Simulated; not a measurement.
# TaBr2: one candidate of a structure search

The task: take a trial cell of TaBr2 to zero force and stress.

Program: an electronic-structure code. Level of theory: DFT PBE, scalar-relativistic, plane waves, PAW. These are calculated values, not measurements.

## 1. The starting structure

The structure is orthorhombic, space group Pmm2 (No. 25). The conventional cell has a = 3.499 Å, b = 3.571 Å, c = 6.185 Å, α = 90.00°, β = 90.00°, γ = 90.00°. Around Ta (site symmetry mm2) lie 6 Br at 2.70 Å. Br (site symmetry mm2) is surrounded by 2 Ta at 2.70 Å. Around Br (site symmetry mm2) lie 4 Ta at 2.70 Å.

Structure file:

```
CELL_PARAMETERS angstrom
3.49926 0.00000 0.00000
0.00000 3.57067 0.00000
0.00000 0.00000 6.18459
ATOMIC_POSITIONS crystal
Ta 0.00000 0.00000 0.00000
Br 0.50000 0.00000 0.33333
Br 0.50000 0.50000 0.83333
```

A structure generator made this guess: ordered vacancies on the cation sites of tungsten carbide (Pmm2, No. 25). The dimensions are guesses.

## 2. Probe: one point on a coarse mesh

Input file input.yaml:

```yaml
crystal:
  lattice:
    - [3.49926024, 0.0, 0.0]
    - [0.0, 3.57067371, 0.0]
    - [0.0, 0.0, 6.18458829]
  atoms:
    - { symbol: Ta, position: [0.0, 0.0, 0.0] }
    - { symbol: Br, position: [0.5, 0.0, 0.33333333] }
    - { symbol: Br, position: [0.5, 0.5, 0.83333333] }
basis:
  ecutwfc: 420
kpoints:
  mp_grid: { grid: [6, 6, 4] }
hamiltonian:
  xc: pbe
scf:
  occupations: { method: gaussian, width: 0.1 }
  lower_state_search: "off"
output:
  forces: true
  stress: true
  eigenvalues: true
```

On the command line:

```
$ dft run input.yaml --threads 1 --pin off --max-ram 2560MiB --backend cpu --events-out ev --progress --plain --runs-dir out
```

Log, shortened:

```text
[...]
SCF converged after 8 iterations
Free energy (F): -15498.276406 eV
[...]
E sigma→0 (E₀):  -15498.267269 eV
Entropy (-TS):   -0.018275 eV (-6.092 meV/atom)
Fermi energy:    9.158033 eV
[...]
--- Forces (eV/Å), atoms counted from 1 ---
  atom   1  Ta     0.00000000     0.00000000     2.01600885
  atom   2  Br     0.00000000     0.00000000    -1.16927285
  atom   3  Br     0.00000000     0.00000000    -0.84668974
[...]
--- Stress (GPa, compression-positive) ---
       -5.851103       0.000000       0.000000
        0.000000      -3.821190       0.000000
        0.000000       0.000000      -0.805888
  P = ⅓ Tr σ = -3.4927 GPa (-34.927 kbar)
--- Band table (eV; the first three rows and the last of 48) ---
  k-point 0: bands = ["-60.0665", "-26.6955", "-26.5183", "-26.4379", "-9.4021", "-7.3071", "1.4775", "3.5620", "3.8407", "4.8604", "5.5704", "6.1734", "6.6094", "9.2483", "9.3581", "9.9653", "10.8926", "11.0605"]
[...]
```

It took 7.4 s on 1 thread of Arm Neoverse V1, shared host; peak memory 0.38 GiB.

The probe gives pressure -3.5 GPa, largest force 2.02 eV/Å, gap on this mesh none (metal). A cheap, loose relaxation comes first.

## 3. Spin check on a coarse mesh

Changes to input.yaml since step 2:

```diff
@@ -6,3 +6,3 @@
   atoms:
-    - { symbol: Ta, position: [0.0, 0.0, 0.0] }
+    - { symbol: Ta, position: [0.0, 0.0, 0.0], spin: 1.0 }
     - { symbol: Br, position: [0.5, 0.0, 0.33333333] }
@@ -22 +22,4 @@
   eigenvalues: true
+  populations: true
+magnetization:
+  spin_polarized: true
```

On the command line:

```
$ dft run input.yaml --threads 1 --pin off --max-ram 2560MiB --backend cpu --events-out ev --progress --plain --runs-dir out
```

Log, shortened:

```text
[...]
SCF converged after 17 iterations
Magnetization: 1.0447 μB (14.0223 up, 12.9777 down)
Absolute magnetization: 1.0898 μB (∫|ρ↑−ρ↓|, with the PAW one-centre terms)
Spin contamination: 0.0152 ħ² per cell (⟨S²⟩ above its minimum at these occupations)
Per-site moments (μB) at R_I (Å): [(0.5938033865567649, 1.115361332227275), (0.017008629552905503, 1.115361332227275), (0.010138773031441705, 1.1153613413998682)]
Free energy (F): -15498.313950 eV
[...]
E sigma→0 (E₀):  -15498.309107 eV
Entropy (-TS):   -0.009686 eV (-3.229 meV/atom)
Fermi energy:    9.198951 eV
[...]
--- Forces (eV/Å), atoms counted from 1 ---
  atom   1  Ta     0.00000000     0.00000000     1.95548414
  atom   2  Br     0.00000000     0.00000000    -1.16248625
  atom   3  Br     0.00000000     0.00000000    -0.79301035
[...]
--- Stress (GPa, compression-positive) ---
       -5.592369       0.000000       0.000000
        0.000000      -1.782158       0.000000
        0.000000       0.000000      -0.341868
  P = ⅓ Tr σ = -2.5721 GPa (-25.721 kbar)
--- Band table (eV; the first three rows and the last of 96) ---
  k-point 0 ↑: bands = ["-60.1449", "-26.7622", "-26.7258", "-26.5921", "-9.3632", "-7.3164", "1.4504", "3.5652", "3.8445", "4.8309", "5.5391", "6.1096", "6.5181", "8.9624", "9.1140", "9.8358", "10.5885", "10.9314"]
[...]
--- Löwdin populations: 3 sites ---
  site symbol       q [e]    m [muB]
     0     Ta     12.7220     0.9502
     1     Br      7.1389     0.0364
     2     Br      6.8838    -0.0141
  spilling = 0.009455 (of n_electrons = 27.000000)
```

It took 27 s on 1 thread of Arm Neoverse V1, shared host; peak memory 0.43 GiB.

By site:

```csv
atom,moment in the atom's sphere (μB),Löwdin electrons
Ta1,0.59,12.72
Br2,0.02,7.14
Br3,0.01,6.88
```

The Löwdin counts miss 0.26 of the 27 electrons, which the atomic orbitals do not span, so they are no charges.

The same cell is solved with trial moments on Ta. The largest site moment that stays is 0.59 μB and the cell's total 1.04 μB. The workflow keeps spin only above 0.25 μB on a site, so spin is kept from here on.

## 4. Rough relaxation on the coarse mesh

Changes to input.yaml since step 3:

```diff
@@ -25 +25,6 @@
   spin_polarized: true
+relax:
+  adjacent_minimum: "off"
+  f_tol: 0.04
+  max_steps: 70
+  cell: { stress_tol: 0.4 }
```

On the command line:

```
$ dft run input.yaml --threads 1 --pin off --max-ram 2560MiB --backend cpu --events-out ev --progress --plain --runs-dir out
```

Log:

```text
Warning: RAYON_NUM_THREADS=1 ignored (pool sized by the plan → 1); use --threads N
Engine: dft, aarch64-unknown-linux-gnu
Pseudopotentials: kind: paw
Pseudopotential: Ta, paw, valence charge 13, recommended cutoff 420 eV (normal), Ta.paw
Pseudopotential: Br, paw, valence charge 7, recommended cutoff 420 eV (normal), Br.paw
Functional definition: PBE
  parameter kappa = 0.804
  parameter beta = 0.06672455060314922
  exchange = pbe_x(kappa = kappa, mu = beta*pi^2/3)
  correlation = pbe_c(beta = beta)
Crystal: 3 atoms, lattice volume = 77.275 Å³
Basis set: ecut = 420 eV, 1513 PW (Γ), exchange–correlation on 48×48×90 points (8 copies of the dense FFT grid, shifted against one another)
Bands: 18, of which v1, the nominal top of the filled ones, is band 14 counted from 1 (13 counted from 0)
Symmetry: 4 space group operations
Space group: Pmm2 (ITA 25), of the structure as read, at distance tolerance 4.3e-5 Å
Magnetic group: BNS 25.57 (UNI 155), of the structure as read, at distance tolerance 4.3e-5 Å
k-points: 48 of 144 (time reversal used)
Non-local potential: Ta, projectors of the file, l = 0: 3, l = 1: 2, l = 2: 2, l = 3: 1
Non-local potential: Br, projectors of the file, l = 0: 2, l = 1: 2, l = 2: 2
PAW form: soft (Blöchl's): semilocal exchange-correlation on the pseudo side does not see the compensation charge
PAW one-centre angular grid: Ta, 590 points (default); XC on 64 Gauss nodes
PAW one-centre angular grid: Br, 110 points (default); XC on 64 Gauss nodes
Initial density: superposition of atomic densities (chi_scale 0.1, normalization cell, long waves kept (reshape's long-wave potential 0.09 eV rms))
Starting moments: Σ|m| = 1 μB on 1 of 3 sites
Initial wavefunctions: pseudopotential atomic-orbital guess
Functional: x = pbe(κ = 0.804, μ = 0.2195149727645171), c = pbe(β = 0.06672455060314922)
SCF iter   1: F=—  HF=-15502.001222 eV  |F-HF|=—  |Δ(HF+E_count)|=         —  Δρ=5.77e-2 (↑4.02e-2 ↓5.77e-2)  dr2=2.40e1  dr2_m=1.63e-1  M=0.504 μB ∫|m|=0.589 μB  β_m=0.30  ethr=3.10e-3  ⟨swp⟩=6.0  Hψ=9499  notcnv=0
preconditioner: auto → Kerker (q_TF=auto, 2.290 Å⁻¹)  [metal: Δε(μ)=0.006 eV  Ē_g=7.630 eV  σ=0.100 eV  W_gap=0.03  n_scr=16 (ndim 8)  ℏωp=18.4 eV  f_vac=0.025  D(μ)=2.12/eV (n_scr^D=16)]
spin=Collinear: Kerker preconditioning applied to the charge; magnetization (m = ρ↑ − ρ↓) channel mixes plain (no charge-response kernel on spin).
SCF iter   2: F=—  HF=-15499.421710 eV  |F-HF|=—  |Δ(HF+E_count)|=    2.58e0  Δρ=2.84e-2 (↑1.80e-2 ↓2.84e-2)  dr2=5.83e0  dr2_m=8.17e-2  M=0.608 μB ∫|m|=0.635 μB  β_m=0.30  ethr=3.10e-3  ⟨swp⟩=3.8  Hψ=4382  notcnv=0  defer=6
SCF iter   3: F=—  HF=-15498.537947 eV  |F-HF|=—  |Δ(HF+E_count)|=   8.84e-1  Δρ=1.26e-2 (↑1.02e-2 ↓1.26e-2)  dr2=1.18e0  dr2_m=4.28e-2  M=0.678 μB ∫|m|=0.697 μB  β_m=0.30  ethr=3.10e-3  ⟨swp⟩=3.0  Hψ=3283  notcnv=0  defer=10
SCF iter   4: F=—  HF=-15498.331789 eV  |F-HF|=—  |Δ(HF+E_count)|=   2.06e-1  Δρ=1.21e-2 (↑1.21e-2 ↓6.60e-3)  dr2=2.69e-1  dr2_m=2.92e-2  M=0.659 μB ∫|m|=0.675 μB  β_m=0.30  ethr=3.10e-3  ⟨swp⟩=2.2  Hψ=3007  notcnv=0  defer=8
SCF iter   5: F=—  HF=-15498.279488 eV  |F-HF|=—  |Δ(HF+E_count)|=   5.23e-2  Δρ=4.87e-3 (↑4.87e-3 ↓4.72e-3)  dr2=2.69e-2  dr2_m=1.29e-2  M=0.711 μB ∫|m|=0.730 μB  β_m=1.00  ethr=9.96e-4  ⟨swp⟩=3.0  Hψ=3359  notcnv=0  defer=2
SCF iter   6: F=—  HF=-15498.299194 eV  |F-HF|=—  |Δ(HF+E_count)|=   1.97e-2  Δρ=3.35e-3 (↑3.35e-3 ↓2.36e-3)  dr2=2.46e-2  dr2_m=2.57e-3  M=0.823 μB ∫|m|=0.847 μB  β_m=1.00  ethr=9.98e-5  ⟨swp⟩=2.2  Hψ=3305  notcnv=0  defer=2
SCF iter   7: F=—  HF=-15498.307637 eV  |F-HF|=—  |Δ(HF+E_count)|=   8.44e-3  Δρ=1.57e-3 (↑1.57e-3 ↓1.42e-3)  dr2=1.66e-3  dr2_m=1.22e-3  M=0.902 μB ∫|m|=0.931 μB  β_m=1.00  ethr=9.10e-5  ⟨swp⟩=2.1  Hψ=3039  notcnv=0  defer=2
SCF iter   8: F=—  HF=-15498.311249 eV  |F-HF|=—  |Δ(HF+E_count)|=   3.61e-3  Δρ=1.17e-3 (↑1.03e-3 ↓1.17e-3)  dr2=1.38e-3  dr2_m=6.50e-4  M=0.958 μB ∫|m|=0.992 μB  β_m=1.00  ethr=6.14e-6  ⟨swp⟩=2.1  Hψ=2729  notcnv=0  defer=2
SCF iter   9: F=—  HF=-15498.313003 eV  |F-HF|=—  |Δ(HF+E_count)|=   1.75e-3  Δρ=8.08e-4 (↑8.08e-4 ↓6.50e-4)  dr2=9.20e-4  dr2_m=2.97e-4  M=0.993 μB ∫|m|=1.031 μB  β_m=1.00  ethr=5.10e-6  ⟨swp⟩=2.2  Hψ=2909  notcnv=0  defer=2
SCF iter  10: F=—  HF=-15498.313579 eV  |F-HF|=—  |Δ(HF+E_count)|=   5.76e-4  Δρ=5.32e-4 (↑4.93e-4 ↓5.32e-4)  dr2=6.76e-4  dr2_m=1.25e-4  M=1.017 μB ∫|m|=1.058 μB  β_m=0.30  ethr=3.41e-6  ⟨swp⟩=2.4  Hψ=2675  notcnv=0  defer=2
Mixer restart at iter 10: flushing history
spin-set hold released at iteration 10 (site moments contracting): the magnetisation degrees of freedom join the quasi-Newton model from the next iteration; the mixer history was flushed
SCF iter  11: F=—  HF=-15498.313701 eV  |F-HF|=—  |Δ(HF+E_count)|=   1.22e-4  Δρ=4.69e-4 (↑4.21e-4 ↓4.69e-4)  dr2=5.34e-4  dr2_m=9.63e-5  M=1.021 μB ∫|m|=1.063 μB  β_m=0.49  ethr=2.50e-6  ⟨swp⟩=1.0  Hψ=1799  notcnv=0  defer=2
SCF iter  12: F=—  HF=-15498.313927 eV  |F-HF|=—  |Δ(HF+E_count)|=   2.26e-4  Δρ=2.06e-4 (↑1.86e-4 ↓2.06e-4)  dr2=1.56e-4  dr2_m=1.83e-5  M=1.036 μB ∫|m|=1.081 μB  β_m=0.81  ethr=1.98e-6  ⟨swp⟩=2.2  Hψ=2490  notcnv=0  defer=2
SCF iter  13: F=—  HF=-15498.313948 eV  |F-HF|=—  |Δ(HF+E_count)|=   2.11e-5  Δρ=3.81e-5 (↑3.81e-5 ↓3.79e-5)  dr2=8.53e-6  dr2_m=4.86e-7  M=1.048 μB ∫|m|=1.094 μB  β_m=0.91  ethr=5.76e-7  ⟨swp⟩=2.1  Hψ=2991  notcnv=0  defer=2
SCF iter  14: F=—  HF=-15498.313948 eV  |F-HF|=—  |Δ(HF+E_count)|=   4.72e-8  Δρ=2.90e-5 (↑2.47e-5 ↓2.90e-5)  dr2=1.59e-6  dr2_m=3.44e-7  M=1.047 μB ∫|m|=1.093 μB  β_m=0.95  ethr=3.16e-8  ⟨swp⟩=2.0  Hψ=2509  notcnv=0  defer=2
iter 15 did not close the SCF: its close was put off for a magnetic moment that had not settled (scf_convergence_deferred on its scf_iter line)
SCF iter  15: F=-15498.313950 eV  HF=-15498.313950 eV  |F-HF|=6.58e-8  |Δ(HF+E_count)|=   1.95e-6  Δρ=5.77e-6 (↑5.07e-6 ↓5.77e-6)  dr2=7.99e-8  dr2_m=1.00e-8  M=1.045 μB ∫|m|=1.091 μB  β_m=0.98  ethr=3.70e-10  ⟨swp⟩=5.0  Hψ=9061  notcnv=0
iter 16 did not close the SCF: its close was put off for a magnetic moment that had not settled (scf_convergence_deferred on its scf_iter line)
SCF iter  16: F=-15498.313950 eV  HF=-15498.313950 eV  |F-HF|=1.82e-8  |Δ(HF+E_count)|=   8.72e-8  Δρ=2.17e-6 (↑2.17e-6 ↓1.91e-6)  dr2=1.45e-8  dr2_m=1.62e-9  M=1.045 μB ∫|m|=1.091 μB  β_m=0.99  ethr=2.96e-10  ⟨swp⟩=2.9  Hψ=6729  notcnv=0
SCF iter  17: F=-15498.313950 eV  HF=-15498.313950 eV  |F-HF|=1.71e-9  |Δ(HF+E_count)|=   2.51e-8  Δρ=5.67e-7 (↑5.43e-7 ↓5.67e-7)  dr2=1.51e-9  dr2_m=6.19e-11  M=1.045 μB ∫|m|=1.091 μB  ethr=5.38e-11  ⟨swp⟩=2.0  Hψ=5766  notcnv=0
SCF 1 converged in 17 iterations: F = -15498.313950 eV  dr2 = 1.51e-9
relax step   1: F+E_penalty+E_count = -15498.31395016 eV  Δ(F+E_penalty+E_count) = +0.000e0 eV  max|allowed force component| = 1.955e0 eV/Å  Δτ_max = 0.0000 Å  P = -2.572 GPa  Ω = 77.275 Å³  (17 SCF iters, dr2 threshold 1.00e-7 eV, accepted)
[... from here on, the SCF cycles and remarks between the steps are left out ...]
relax step   2: F+E_penalty+E_count = -15498.71261452 eV  Δ(F+E_penalty+E_count) = -3.987e-1 eV  max|allowed force component| = 2.145e-1 eV/Å  Δτ_max = 0.1942 Å  P = -0.456 GPa  Ω = 74.744 Å³  energy of the carried Pulay correction = +3.437e-4 eV  (12 SCF iters, dr2 threshold 3.00e-7 eV, accepted)
relax step   3: F+E_penalty+E_count = -15498.84345690 eV  Δ(F+E_penalty+E_count) = -1.308e-1 eV  max|allowed force component| = 4.434e-1 eV/Å  Δτ_max = 0.0427 Å  P = +1.035 GPa  Ω = 72.725 Å³  energy of the carried Pulay correction = +6.264e-4 eV  (12 SCF iters, dr2 threshold 3.00e-7 eV, accepted)
relax step   4: F+E_penalty+E_count = -15498.89808969 eV  Δ(F+E_penalty+E_count) = -5.463e-2 eV  max|allowed force component| = 1.785e-1 eV/Å  Δτ_max = 0.0735 Å  P = +1.158 GPa  Ω = 74.684 Å³  energy of the carried Pulay correction = +3.521e-4 eV  (11 SCF iters, dr2 threshold 3.00e-7 eV, accepted)
relax step   5: F+E_penalty+E_count = -15498.91737503 eV  Δ(F+E_penalty+E_count) = -1.929e-2 eV  max|allowed force component| = 3.067e-1 eV/Å  Δτ_max = 0.0457 Å  P = -0.236 GPa  Ω = 78.131 Å³  energy of the carried Pulay correction = -1.138e-4 eV  (11 SCF iters, dr2 threshold 3.00e-7 eV, accepted)
relax step   6: F+E_penalty+E_count = -15498.92478034 eV  Δ(F+E_penalty+E_count) = -7.405e-3 eV  max|allowed force component| = 2.652e-2 eV/Å  Δτ_max = 0.0273 Å  P = -0.085 GPa  Ω = 78.793 Å³  energy of the carried Pulay correction = -2.009e-4 eV  (10 SCF iters, dr2 threshold 3.00e-7 eV, accepted)
relax step   7: F+E_penalty+E_count = -15498.92591765 eV  Δ(F+E_penalty+E_count) = -1.137e-3 eV  max|allowed force component| = 1.084e-2 eV/Å  Δτ_max = 0.0140 Å  P = +0.064 GPa  Ω = 79.235 Å³  energy of the carried Pulay correction = -2.586e-4 eV  (9 SCF iters, dr2 threshold 3.00e-7 eV, accepted)
relax step   8: F+E_penalty+E_count = -15498.93152076 eV  Δ(F+E_penalty+E_count) = -5.603e-3 eV  max|allowed force component| = 1.190e-2 eV/Å  Δτ_max = 0.0000 Å  P = +0.164 GPa  Ω = 79.235 Å³  stress off target by 3.25e-1 GPa  SCF on the basis re-selected at this cell (its energy is not comparable with the rows above)  (5 SCF iters)
basis re-selected at this cell: Δ(F+E_penalty+E_count) = -5.603e-3 eV, ΔP = +0.099 GPa vs the last step (what re-selecting the basis moved, of the pressure what is left beyond the Pulay correction that the steps carried, after the strain that the cell walked since its last selection, with what the two solves' SCF thresholds leave and, on support functions, any second-order correction that the steps lacked; it is no measure of the basis error at this ecutwfc). The dense FFT grid was sized anew with the basis: this SCF ran on 24×24×50 points, the steps before it on 24×24×45, so part of this shift can come from that change (see relax.cell in the input reference). This SCF's stress stands 3.25e-1 GPa from its target on what of the cell is left free (relax.cell.stress_tol is 4.00e-1 GPa) and its largest allowed force component is 1.19e-2 eV/Å (relax.f_tol is 4.00e-2 eV/Å): within both
SCF converged after 5 iterations
Magnetization: 0.4162 μB (13.7081 up, 13.2919 down)
Absolute magnetization: 0.4399 μB (∫|ρ↑−ρ↓|, with the PAW one-centre terms)
Spin contamination: 0.0028 ħ² per cell (⟨S²⟩ above its minimum at these occupations)
Per-site moments (μB) at R_I (Å): [(0.18853966392671345, 1.0518037720276852), (0.016766078829123097, 1.0518037720276852), (-0.0020272010447682136, 1.1522240800873143)]
Free energy (F): -15498.931521 eV
Harris-Foulkes:  -15498.931521 eV  (|F-HF|=1.35e-10)
Internal energy: -15498.922178 eV  (E = F + TS)
E sigma→0 (E₀):  -15498.926849 eV
Entropy (-TS):   -0.009343 eV (-3.114 meV/atom)
Fermi energy:    8.942996 eV
--- Per-component energies (eV) ---
  E_band       = -250.398355
  E_kinetic    = 633.820809
  E_local      = -2031.711093  (includes V_loc(G=0)·N_el)
  E_nonlocal   = 154.911220
  E_hartree    = 769.433839
  E_xc         = -746.311249
  E_vxc        = -409.952566  (∫ρ·V_xc dr)
  E_paw        = -12890.172637  (= ΣΔE_a)
  E_vpaw       = -136.333522  (= ΣTr[D̂ρ^β])
  E_aug_tail   = 0.000145  (compensation charges beyond the density's cutoff)
  E_ewald      = -1388.893213
  E_smearing   = -0.009343  (= −TS)
  E_closure    = -0.000000  (closes the sum)
  Σ components = -15498.931521   (vs F -15498.931521, Δ=0.00e0)
--- Forces (eV/Å), atoms counted from 1 ---
  atom   1  Ta     0.00000000    -0.00000000    -0.00304967
  atom   2  Br     0.00000000    -0.00000000    -0.00886637
  atom   3  Br     0.00000000     0.00000000     0.01189334
  max |Σ_I F_I| component: 2.27e-5 eV/Å
--- Stress (GPa, compression-positive) ---
        0.075964      -0.000000      -0.000000
       -0.000000       0.089741       0.000000
       -0.000000       0.000000       0.325387
  P = ⅓ Tr σ = 0.1637 GPa (1.637 kbar)
--- Band table (eV; the first three rows and the last of 96) ---
  k-point 0 ↑: bands = ["-60.1802", "-26.7185", "-26.6952", "-26.5697", "-9.4092", "-8.3227", "0.9665", "3.7174", "4.1930", "4.5596", "5.3067", "6.0492", "6.2359", "7.6738", "9.8562", "10.4081", "11.1264", "11.4535"]
  k-point 1 ↑: bands = ["-60.1802", "-26.7185", "-26.6952", "-26.5696", "-9.3992", "-8.3382", "1.1154", "3.4251", "4.1815", "4.5550", "5.3263", "6.0596", "6.1715", "7.8434", "10.2403", "10.4081", "11.1025", "11.4203"]
  k-point 2 ↑: bands = ["-60.1802", "-26.7185", "-26.6952", "-26.5696", "-9.3890", "-8.3540", "1.3003", "3.1093", "4.1703", "4.5503", "5.3456", "6.0700", "6.1297", "7.9639", "10.4082", "10.7786", "11.0789", "11.3874"]
  k-point 47 ↓: bands = ["-60.0572", "-26.8277", "-26.5663", "-26.4780", "-8.1310", "-7.2796", "1.4257", "1.5755", "2.4329", "2.5301", "3.8452", "4.1050", "8.8206", "8.9855", "9.6588", "11.6207", "11.9815", "12.3595"]
--- Relaxed structure (7 steps of the walk, 7 accepted, 1 SCFs on fresh bases) ---
  F+E_penalty+E_count = -15498.93152076 eV   max|allowed force component| = 1.190e-2 eV/Å   (the final SCF, on the basis selected at the relaxed cell)
  cell:  # Å, volume = 79.2348 Å³
    - [3.300651780379811, 0.0, 0.0]
    - [0.0, 3.2674252428259365, 0.0]
    - [0.0, 0.0, 7.347013854342764]
  atoms:
    - { symbol: Ta, position: [0.0, 0.0, 0.03779883980960694] }
    - { symbol: Br, position: [0.49999999999999994, 0.0, 0.302357899485142] }
    - { symbol: Br, position: [0.49999999999999994, 0.5, 0.8265099207052506] }
--- Löwdin populations: 3 sites ---
  site symbol       q [e]    m [muB]
     0     Ta     12.7479     0.3585
     1     Br      7.0029     0.0181
     2     Br      6.9995     0.0026
  spilling = 0.009247 (of n_electrons = 27.000000)
```

It took 2.9 min on 1 thread of Arm Neoverse V1, shared host; peak memory 0.47 GiB.

Relaxation path:

| step | energy from step 1 (eV/cell) | largest force component (eV/Å) | pressure (GPa) | volume (Å³) |
| --- | --- | --- | --- | --- |
| 1 | 0.0000 | 1.9555 | -2.57 | 77.27 |
| 2 | -0.3987 | 0.2145 | -0.46 | 74.74 |
| 3 | -0.5295 | 0.4434 | 1.03 | 72.72 |
| 4 | -0.5841 | 0.1785 | 1.16 | 74.68 |
| 5 | -0.6034 | 0.3067 | -0.24 | 78.13 |
| 6 | -0.6108 | 0.0265 | -0.08 | 78.79 |
| 7 | -0.6120 | 0.0108 | 0.06 | 79.23 |
| 8 | -0.6176 | 0.0119 | 0.16 | 79.23 |

Step 1 is the start. Step 8 repeats the geometry before it on a plane-wave basis chosen anew for that cell, so its energy need not be comparable with the rows above.

|  | before | after | change |
| --- | --- | --- | --- |
| a (Å) | 3.499 | 3.301 | -5.7 % |
| b (Å) | 3.571 | 3.267 | -8.5 % |
| c (Å) | 6.185 | 7.347 | +18.8 % |
| volume (Å³/atom) | 25.76 | 26.41 | +2.5 % |
| shortest distance (Å) | 2.704 | 2.550 | -5.7 % |
| space group (0.01 Å) | Pmm2 | Pmm2 | same |

Forces and stress were held to the start's 4 operations: a distortion of lower symmetry was not tested.

Site by site:

```csv
atom,moment in the atom's sphere (μB),Löwdin electrons
Ta1,0.19,12.75
Br2,0.02,7.00
Br3,0.00,7.00
```

The Löwdin counts miss 0.25 of the 27 electrons, which the atomic orbitals do not span, so they are no charges.

(Part 1 of 2 ends here.)
